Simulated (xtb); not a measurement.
**CIClF (SMILES F[C](Cl)I) at GFN2-xTB**

What is the vertical ionisation energy of CIClF at GFN2-xTB? 

The calculation is run with xtb 6.7.1.

### Step 1. The structure to begin with

CIClF: 4 atoms, total charge 0, spin state doublet. SMILES: `F[C](Cl)I`. The shape was relaxed beforehand at GFN2-xTB.

Bond lengths: F1–C2 1.338 Å, C2–Cl3 1.682 Å, C2–I4 2.063 Å. Angles: F1–C2–Cl3 117.1°, F1–C2–I4 117.7°, Cl3–C2–I4 125.1°.

### Step 2. Energy and gradient at GFN2-xTB

Contents of geom.xyz:

```xyz
4

F      1.32045000     0.07794000     0.58796000
C      0.08846000    -0.06619000     0.08622000
Cl    -0.76518000    -1.44571000     0.53211000
I     -0.58823000     1.37366000    -1.22658000
```

Command:

```console
$ xtb geom.xyz --uhf 1 --json --grad | tee xtb.out
```

The log of the run:

```text
* xtb version 6.7.1
[...]
          :  # basis functions                  28          :
[...]
          :  # electrons                        25          :
[...]
          :  Hamiltonian                  GFN2-xTB          :
[...]
          :  net charge                          0          :
          :  unpaired electrons                  1          :
[...]
   *** convergence criteria satisfied after 14 iterations ***
[...]
         ::                     SUMMARY                     ::
         :::::::::::::::::::::::::::::::::::::::::::::::::::::
         :: total energy             -15.146776414316 Eh    ::
         :: gradient norm              0.002844364202 Eh/a0 ::
         :: HOMO-LUMO gap              2.057810612008 eV    ::
         ::.................................................::
         :: SCC energy               -15.177511098082 Eh    ::
         :: -> isotropic ES            0.009206875710 Eh    ::
         :: -> anisotropic ES          0.000118580389 Eh    ::
         :: -> anisotropic XC         -0.004236950660 Eh    ::
         :: -> dispersion             -0.002954134353 Eh    ::
         :: repulsion energy           0.030734683766 Eh    ::
         :: add. restraining           0.000000000000 Eh    ::
         :: total charge              -0.000000000000 e     ::
         :::::::::::::::::::::::::::::::::::::::::::::::::::::
[...]
        13        1.0000           -0.3519575              -9.5773 (HOMO)
        14                         -0.2763344              -7.5194 (LUMO)
[...]
     #   Z          covCN         q      C6AA      α(0)
     1   9 F        0.880    -0.158    10.810     3.884
     2   6 C        2.637     0.198    23.779     7.977
     3  17 Cl       1.091    -0.043   100.520    15.339
     4  53 I        1.217     0.003   371.717    33.282
[...]
     #   Z sym  total        # sym  WBO       # sym  WBO       # sym  WBO
 ---------------------------------------------------------------------------
     1   9 F    1.191 --     2 C    1.061
     2   6 C    3.374 --     3 Cl   1.167     4 I    1.147     1 F    1.061
     3  17 Cl   1.322 --     2 C    1.167
     4  53 I    1.304 --     2 C    1.147
 ---------------------------------------------------------------------------
[...]
molecular dipole:
                 x           y           z       tot (Debye)
 q only:       -0.304       0.076      -0.194
   full:       -0.236      -0.493       0.198       1.477
molecular quadrupole (traceless):
[...]
          | TOTAL ENERGY              -15.146776414316 Eh   |
          | GRADIENT NORM               0.002844364202 Eh/α |
          | HOMO-LUMO GAP               2.057810612008 eV   |
           -------------------------------------------------
[...]
```

Standard error:

```text
normal termination of xtb
```

Wall time 0.029 s (1 thread of Intel Xeon 6975P-C (Granite Rapids), shared host).

### Step 3. The singlet cation: energy and one-electron properties at GFN2-xTB

Contents of in.coord:

```
$coord angs
     1.3204500     0.0779400     0.5879600  F
     0.0884600    -0.0661900     0.0862200  C
    -0.7651800    -1.4457100     0.5321100  Cl
    -0.5882300     1.3736600    -1.2265800  I
$end
```

Command:

```console
$ xtb in.coord -v --chrg 1 --gfn 2 --vfukui -P 1 > out.txt
```

The log of the run:

```text
* xtb version 6.7.1
[...]
          :  # basis functions                  28          :
[...]
          :  # electrons                        24          :
[...]
          :  Hamiltonian                  GFN2-xTB          :
[...]
          :  net charge                          1          :
          :  unpaired electrons                  0          :
[...]
   *** convergence criteria satisfied after 16 iterations ***
[...]
         ::                     SUMMARY                     ::
         :::::::::::::::::::::::::::::::::::::::::::::::::::::
         :: total energy             -14.659595716760 Eh    ::
         :: gradient norm              0.064112092531 Eh/a0 ::
         :: HOMO-LUMO gap              1.933008260219 eV    ::
         ::.................................................::
         :: HOMO orbital eigv.       -18.843640418171 eV    ::
         :: LUMO orbital eigv.       -16.910632157951 eV    ::
         ::.................................................::
         :: SCC energy               -14.690330400526 Eh    ::
         :: -> isotropic ES            0.142618490471 Eh    ::
         :: -> anisotropic ES         -0.000404687692 Eh    ::
         :: -> anisotropic XC         -0.004866543614 Eh    ::
         :: -> dispersion             -0.002677462511 Eh    ::
         :: repulsion energy           0.030734683766 Eh    ::
         :: add. restraining           0.000000000000 Eh    ::
         :: total charge               1.000000000000 e     ::
[...]
        12        2.0000           -0.6924910             -18.8436 (HOMO)
        13                         -0.6214543             -16.9106 (LUMO)
[...]
     #   Z          covCN         q      C6AA      α(0)
     1   9 F        0.880     0.013     9.248     3.593
     2   6 C        2.637     0.303    21.862     7.649
     3  17 Cl       1.091     0.320    90.127    14.524
     4  53 I        1.217     0.364   346.459    32.131
[...]
     #   Z sym  total        # sym  WBO       # sym  WBO       # sym  WBO
 ---------------------------------------------------------------------------
     1   9 F    1.430 --     2 C    1.174     4 I    0.129     3 Cl   0.127
     2   6 C    3.897 --     3 Cl   1.399     4 I    1.324     1 F    1.174
     3  17 Cl   1.745 --     2 C    1.399     4 I    0.219     1 F    0.127
     4  53 I    1.672 --     2 C    1.324     3 Cl   0.219     1 F    0.129
 ---------------------------------------------------------------------------
[...]
molecular dipole:
                 x           y           z       tot (Debye)
 q only:       -0.784       0.033      -0.457
   full:       -0.995      -0.352      -0.312       2.797
molecular quadrupole (traceless):
[...]
          | TOTAL ENERGY              -14.659595716760 Eh   |
          | GRADIENT NORM               0.064112092531 Eh/α |
          | HOMO-LUMO GAP               1.933008260219 eV   |
           -------------------------------------------------
[...]
```

Standard error:

```text
normal termination of xtb
```

Run time: 0.029 s. Hardware: 1 thread of Intel Xeon 6975P-C (Granite Rapids), shared host.

Atomic charges (e):

```
atom  Mulliken
  F1    +0.013
  C2    +0.303
 Cl3    +0.320
  I4    +0.364
```

### Step 4. Results

Level: GFN2-xTB.

```
                                          quantity         value
                       doublet CIClF: total energy  -15.14678 Eh
                      doublet CIClF: dipole moment        1.48 D
        doublet CIClF: HOMO energy (partly filled)      -9.58 eV
                        doublet CIClF: LUMO energy      -7.52 eV
                  doublet CIClF: dispersion energy  -7.76 kJ/mol
           doublet CIClF: largest force on an atom    0.126 eV/Å
     doublet CIClF: mean polarisability (D4 model)    60.5 bohr³
                      singlet cation: total energy  -14.65960 Eh
                       singlet cation: HOMO energy     -18.84 eV
                       singlet cation: LUMO energy     -16.91 eV
                     singlet cation: HOMO–LUMO gap       1.93 eV
                 singlet cation: dispersion energy  -7.03 kJ/mol
    singlet cation: mean polarisability (D4 model)    57.9 bohr³
vertical ionisation energy (to the singlet cation)     13.257 eV
```

The vertical ionisation energy comes to 13.26 eV (306 kcal/mol). Only the singlet of the ionised species was computed; a triplet could lie lower. xTB total energies overstate such differences by several eV unless an empirical shift is taken off; none is applied here. Mulliken charges (doublet CIClF) run from -0.16 on F1 to +0.20 on C2. Mulliken charges (singlet cation) run from +0.01 on F1 to +0.36 on I4.
